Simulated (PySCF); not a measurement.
# IrBr₄+: ligand-field states, part 2 of 2

PySCF 2.14.0. Atoms count from 0. The steps go on from the part before.

### Step 5. Ligand-field states: state-averaged CASSCF (bond length × 1.04)

What the job is given:

```
{"job": {"kind": "lf", "basis": {"metal": "x2c-TZVPall", "ligand": "x2c-SVPall"}, "nevpt": true, "reuse": true}, "charge": 1, "metal": "Ir", "open_shell": "d4"}
Ir     0.000000     0.000000     0.000000
Br     1.387026     1.387026     1.387027
Br    -1.387026    -1.387026     1.387027
Br    -1.387026     1.387026    -1.387027
Br     1.387026    -1.387026    -1.387027
```

With the program's defaults for keys left out, this is: state-averaged CASSCF of the metal d shell, SC-NEVPT2 on the averaged canonical orbitals, state-interaction spin-orbit coupling.

Output:

```text
basis functions 209, electrons 216, active (4e, 5o)
start from the orbitals of the previous structure
stage 1: DIIS on the effective Fock matrix, level shift 0.30
cycle   1  E = -28236.5792188715  dE = -2.824e+04  max|g| = 6.211e+01
cycle   2  E = -28241.1136465837  dE = -4.534e+00  max|g| = 4.916e-01
cycle   3  E = -28241.0571218354  dE =  5.652e-02  max|g| = 6.279e-01
cycle   4  E = -28241.7009134306  dE = -6.438e-01  max|g| = 1.861e-01
cycle   5  E = -28241.6098411993  dE =  9.107e-02  max|g| = 3.716e-01
cycle   6  E = -28241.2951802698  dE =  3.147e-01  max|g| = 6.582e-01
cycle   7  E = -28241.2275385105  dE =  6.764e-02  max|g| = 7.699e-01
cycle   8  E = -28241.6900921835  dE = -4.626e-01  max|g| = 5.682e-01
cycle   9  E = -28241.9771364754  dE = -2.870e-01  max|g| = 3.735e-01
cycle  10  E = -28242.1051285759  dE = -1.280e-01  max|g| = 2.049e-01
cycle  11  E = -28242.1414173917  dE = -3.629e-02  max|g| = 7.925e-02
cycle  12  E = -28242.1470958755  dE = -5.678e-03  max|g| = 2.731e-02
cycle  13  E = -28242.1478695070  dE = -7.736e-04  max|g| = 1.804e-02
cycle  14  E = -28242.1478797911  dE = -1.028e-05  max|g| = 2.386e-02
cycle  15  E = -28242.1477672188  dE =  1.126e-04  max|g| = 2.789e-02
cycle  16  E = -28242.1479137671  dE = -1.465e-04  max|g| = 2.702e-02
cycle  17  E = -28242.1483010028  dE = -3.872e-04  max|g| = 2.112e-02
cycle  18  E = -28242.1486381929  dE = -3.372e-04  max|g| = 1.287e-02
stage 2: quasi-Newton rotations from the point of smallest gradient
cycle  21  E = -28242.1487951700  dE = -1.570e-04  max|g| = 3.609e-03
cycle  22  E = -28242.1488211048  dE = -2.593e-05  max|g| = 1.556e-03
cycle  23  E = -28242.1488365834  dE = -1.548e-05  max|g| = 6.968e-04
cycle  24  E = -28242.1488374829  dE = -8.995e-07  max|g| = 2.772e-04
cycle  25  E = -28242.1488376293  dE = -1.464e-07  max|g| = 1.701e-04
cycle  26  E = -28242.1488376683  dE = -3.900e-08  max|g| = 7.085e-05
cycle  27  E = -28242.1488376719  dE = -3.631e-09  max|g| = 9.119e-06
converged average energy = -28242.1488376719

 mult deg   label        CASSCF/cm-1   NEVPT2/cm-1
   1   1   1A1                 0.0           0.0
   3   3   3T1              7315.5        6656.1
   3   3   3T2              8240.2        7771.4
   1   3   1T1             10624.5        9116.9
   5   3   5T2              9407.1        9330.1
   1   3   1T2             15412.7       11834.3
   3   2   3E              17599.3       14530.7
   3   3   3T2             18303.1       15357.4
   3   3   3T1             18072.5       15785.9
   3   3   3T1             20920.3       16500.1
   3   3   3T2             22182.5       17069.4
   1   1   1A1             21738.0       18115.3
   1   2   1E              21228.5       18121.1
   1   3   1T2             22547.6       18270.1
   1   1   1A2             22968.7       18651.3
   5   2   5E              21839.7       19403.1
   3   1   3A2             24327.9       19697.7
   1   3   1T1             25434.1       20465.1
   1   3   1T2             27908.7       20847.2
   3   3   3T1             26442.3       21176.0
   1   2   1E              27958.6       22240.8
   3   3   3T1             30519.9       23377.6
   3   3   3T2             30910.6       23852.3
   1   3   1T2             30701.4       24128.8
   3   2   3E              30886.9       24669.5
   1   2   1E              31174.4       24753.5
   3   1   3A1             33360.9       25189.9
   3   2   3E              36400.6       25850.6
   1   3   1T2             36069.7       25900.0
   3   1   3A2             39550.7       26720.5
   3   3   3T2             39742.9       27067.3
   1   3   1T1             37844.1       27086.7
   1   1   1A2             36965.2       27175.1
   1   1   1A1             36094.4       27637.2
   3   3   3T1             40330.5       28087.4
   1   1   1A1             42110.3       29445.7
   1   2   1E              44613.8       29672.1
   1   3   1T1             43860.1       30040.2
   1   3   1T2             43381.5       31133.4
   3   3   3T1             47317.1       33253.7
   1   3   1T2             58941.9       34064.1
   1   2   1E              50876.2       34575.2
   1   1   1A1             67247.9       35923.9

spin-orbit levels / cm-1
      0.00  x1  1A1 0.59 3T1 0.34 5T2 0.04
   7400.12  x1  3T1 0.63 5T2 0.32 3T1 0.03
   7400.14  x1  3T1 0.63 5T2 0.32 3T1 0.03
   7400.17  x1  3T1 0.63 5T2 0.32 3T1 0.03
   7943.76  x1  1A1 0.32 5T2 0.30 3T1 0.20
   8586.98  x2  3T1 0.67 5T2 0.26
   8586.99  x1  3T1 0.67 5T2 0.26
   8744.93  x2  3T1 0.65 5T2 0.24 1E 0.04
   9249.48  x2  3T2 0.75 5T2 0.13
   9249.50  x1  3T2 0.75 5T2 0.13
   9567.34  x1  3T2 0.89 3T2 0.04 3T2 0.04
   9577.10  x2  3T2 0.60 5T2 0.20 1T1 0.10
   9577.11  x1  3T2 0.60 5T2 0.20 1T1 0.10
   9797.61  x1  3T2 0.64 5T2 0.13 3T1 0.12
   9797.62  x1  3T2 0.64 5T2 0.13 3T1 0.12
  10965.77  x1  1T1 0.64 3T1 0.13 5T2 0.07
  10965.80  x1  1T1 0.64 3T1 0.13 5T2 0.07
  10965.83  x1  1T1 0.64 3T1 0.13 5T2 0.07
  12956.70  x1  1T2 0.39 5T2 0.33 3T2 0.08
  12956.72  x1  1T2 0.39 5T2 0.33 3T2 0.08
  12956.74  x1  1T2 0.39 5T2 0.33 3T2 0.08
  13580.69  x1  5T2 0.64 1T2 0.11 3T1 0.08
  13580.70  x1  5T2 0.64 1T2 0.11 3T1 0.08
  13580.72  x1  5T2 0.64 1T2 0.11 3T1 0.08
  13647.57  x1  5T2 0.72 3T2 0.15 3T1 0.04
  13647.60  x1  5T2 0.72 3T2 0.15 3T1 0.04
  13647.62  x1  5T2 0.72 3T2 0.15 3T1 0.04
  14040.94  x1  5T2 0.54 3T1 0.16 1T2 0.16
  14040.95  x2  5T2 0.54 3T1 0.16 1T2 0.16
  14252.77  x1  5T2 0.54 3T2 0.23 3T1 0.11
```

Run time: 61 s. Hardware: 1 thread of Arm Neoverse V1, shared host; peak memory 0.69 GiB.

Warnings kept with the result: an active orbital is not mainly the metal shell.

An active orbital is only 47 % metal, under the run's own bar for a metal shell, so levels, ζ, ground spin and magnetism of this run may not be those of the metal's shell and are not read here.

### Step 6. Ligand-field states: state-averaged CASSCF (bond length × 1.08)

What the job is given:

```
{"job": {"kind": "lf", "basis": {"metal": "x2c-TZVPall", "ligand": "x2c-SVPall"}, "nevpt": true, "reuse": true}, "charge": 1, "metal": "Ir", "open_shell": "d4"}
Ir     0.000000     0.000000     0.000000
Br     1.440373     1.440373     1.440374
Br    -1.440373    -1.440373     1.440374
Br    -1.440373     1.440373    -1.440374
Br     1.440373    -1.440373    -1.440374
```

Method: state-averaged CASSCF of the metal d shell, SC-NEVPT2 on the averaged canonical orbitals, state-interaction spin-orbit coupling.

Output:

```text
basis functions 209, electrons 216, active (4e, 5o)
start from the orbitals of the previous structure
stage 1: DIIS on the effective Fock matrix, level shift 0.30
cycle   1  E = -28241.2894162009  dE = -2.824e+04  max|g| = 2.386e+01
cycle   2  E = -28241.3434385170  dE = -5.402e-02  max|g| = 1.999e-01
cycle   3  E = -28241.1911791926  dE =  1.523e-01  max|g| = 4.594e-01
cycle   4  E = -28241.7185596350  dE = -5.274e-01  max|g| = 4.016e-01
cycle   5  E = -28242.0574364679  dE = -3.389e-01  max|g| = 1.037e-01
cycle   6  E = -28242.0715770884  dE = -1.414e-02  max|g| = 1.659e-01
cycle   7  E = -28242.0485646427  dE =  2.301e-02  max|g| = 2.490e-01
cycle   8  E = -28242.0247885763  dE =  2.378e-02  max|g| = 2.955e-01
cycle   9  E = -28242.0105257225  dE =  1.426e-02  max|g| = 3.019e-01
cycle  10  E = -28242.0150664356  dE = -4.541e-03  max|g| = 3.001e-01
cycle  11  E = -28242.0795280119  dE = -6.446e-02  max|g| = 2.007e-01
cycle  12  E = -28242.1108360759  dE = -3.131e-02  max|g| = 1.114e-01
cycle  13  E = -28242.1212362961  dE = -1.040e-02  max|g| = 5.735e-02
cycle  14  E = -28242.1241712770  dE = -2.935e-03  max|g| = 3.128e-02
cycle  15  E = -28242.1250725223  dE = -9.012e-04  max|g| = 1.838e-02
stage 2: quasi-Newton rotations from the point of smallest gradient
cycle  18  E = -28242.1254800703  dE = -4.075e-04  max|g| = 9.230e-03
cycle  19  E = -28242.1257068907  dE = -2.268e-04  max|g| = 3.177e-03
cycle  20  E = -28242.1257453359  dE = -3.845e-05  max|g| = 8.656e-04
cycle  21  E = -28242.1257483001  dE = -2.964e-06  max|g| = 6.474e-04
cycle  22  E = -28242.1257504207  dE = -2.121e-06  max|g| = 3.170e-04
cycle  23  E = -28242.1257511415  dE = -7.208e-07  max|g| = 1.186e-04
cycle  24  E = -28242.1257512746  dE = -1.331e-07  max|g| = 7.444e-05
cycle  25  E = -28242.1257512945  dE = -1.988e-08  max|g| = 2.628e-05
cycle  26  E = -28242.1257512973  dE = -2.838e-09  max|g| = 7.495e-06
converged average energy = -28242.1257512973

 mult deg   label        CASSCF/cm-1   NEVPT2/cm-1
   1   1   1A1                 0.0           0.0
   3   3   3T1              6025.5        6644.4
   3   3   3T2              6970.1        7919.7
   5   3   5T2              7024.0        8844.2
   1   3   1T1              9427.1        9131.4
   1   3   1T2             13730.2       11992.1
   3   2   3E              15020.6       13965.3
   3   3   3T2             15970.6       14961.6
   3   3   3T1             16095.9       15546.2
   3   3   3T1             18616.0       16068.2
   3   3   3T2             19791.8       16824.0
   1   3   1T2             20662.0       17756.8
   1   1   1A1             19586.5       17824.2
   1   2   1E              19099.4       17859.8
   1   1   1A2             20707.2       18476.0
   5   2   5E              18684.2       18596.1
   3   1   3A2             22101.5       19069.4
   1   3   1T1             23482.9       20264.1
   1   3   1T2             25362.3       20528.4
   3   3   3T1             24270.0       21259.0
   1   2   1E              26124.7       22034.7
   3   3   3T1             27870.8       22244.9
   3   3   3T2             27917.1       22691.0
   3   2   3E              27818.3       23762.2
   1   3   1T2             28492.6       23928.7
   3   1   3A1             30922.8       24025.6
   1   2   1E              28849.5       24446.9
   3   2   3E              33529.9       24663.8
   1   3   1T2             33765.9       24876.9
   3   3   3T2             37190.3       25621.0
   3   1   3A2             37300.4       25663.0
   1   3   1T1             34769.3       25881.7
   1   1   1A2             34623.7       25971.5
   3   3   3T1             37648.9       26686.9
   1   1   1A1             33586.1       26962.1
   1   1   1A1             40102.7       28233.6
   1   3   1T1             41318.8       28614.5
   1   2   1E              42441.0       28649.2
   1   3   1T2             40503.9       29382.7
   3   3   3T1             44055.6       30867.6
   1   3   1T2             56289.8       31454.8
   1   2   1E              47597.9       31902.0
   1   1   1A1             64770.1       32368.9

spin-orbit levels / cm-1
      0.00  x1  1A1 0.58 3T1 0.35 5T2 0.04
   7220.21  x1  3T1 0.59 5T2 0.35 3T1 0.03
   7220.23  x1  3T1 0.59 5T2 0.35 3T1 0.03
   7220.27  x1  3T1 0.59 5T2 0.35 3T1 0.03
   7675.96  x1  1A1 0.33 5T2 0.32 3T1 0.17
   8530.57  x1  3T1 0.62 5T2 0.30
   8530.58  x1  3T1 0.62 5T2 0.30
   8530.59  x1  3T1 0.62 5T2 0.30
   8736.42  x2  3T1 0.60 5T2 0.27 1E 0.04
   9273.40  x1  3T2 0.70 5T2 0.16 3E 0.03
   9273.41  x1  3T2 0.70 5T2 0.16 3E 0.03
   9273.44  x1  3T2 0.70 5T2 0.16 3E 0.03
   9526.11  x2  3T2 0.54 5T2 0.23 1T1 0.12
   9526.12  x1  3T2 0.54 5T2 0.23 1T1 0.12
   9635.40  x1  3T2 0.88 3T2 0.05 3T2 0.04
   9882.51  x2  3T2 0.59 5T2 0.15 3T1 0.14
  10981.10  x1  1T1 0.59 3T1 0.14 5T2 0.12
  10981.13  x1  1T1 0.59 3T1 0.14 5T2 0.12
  10981.15  x1  1T1 0.59 3T1 0.14 5T2 0.12
  12791.67  x1  5T2 0.47 1T2 0.24 3E 0.07
  12791.69  x2  5T2 0.47 1T2 0.24 3E 0.07
  13364.51  x1  5T2 0.58 3T1 0.18 1T2 0.08
  13364.52  x1  5T2 0.58 3T1 0.18 1T2 0.08
  13364.55  x1  5T2 0.58 3T1 0.18 1T2 0.08
  13407.11  x1  5T2 0.66 3T2 0.15 3T1 0.08
  13407.14  x1  5T2 0.66 3T2 0.15 3T1 0.08
  13407.18  x1  5T2 0.66 3T2 0.15 3T1 0.08
  13939.65  x1  5T2 0.38 1T2 0.27 3T2 0.10
  13939.68  x2  5T2 0.38 1T2 0.27 3T2 0.10
  14124.68  x1  5T2 0.47 3T2 0.28 3T1 0.12
```

It took 59 s on 1 thread of Arm Neoverse V1, shared host; peak memory 0.66 GiB.

Warnings kept with the result: an active orbital is not mainly the metal shell.

An active orbital is only 47 % metal, under the run's own bar for a metal shell, so levels, ζ, ground spin and magnetism of this run may not be those of the metal's shell and are not read here.

### Step 7. Results

The summary covers parts 1 to 2.

| quantity | value |
| --- | --- |
| ligand-field states | no level gives a usable value |

In words: Steps 2, 3, 4, 5, 6 are set aside: its active space failed the test for the metal's shell.
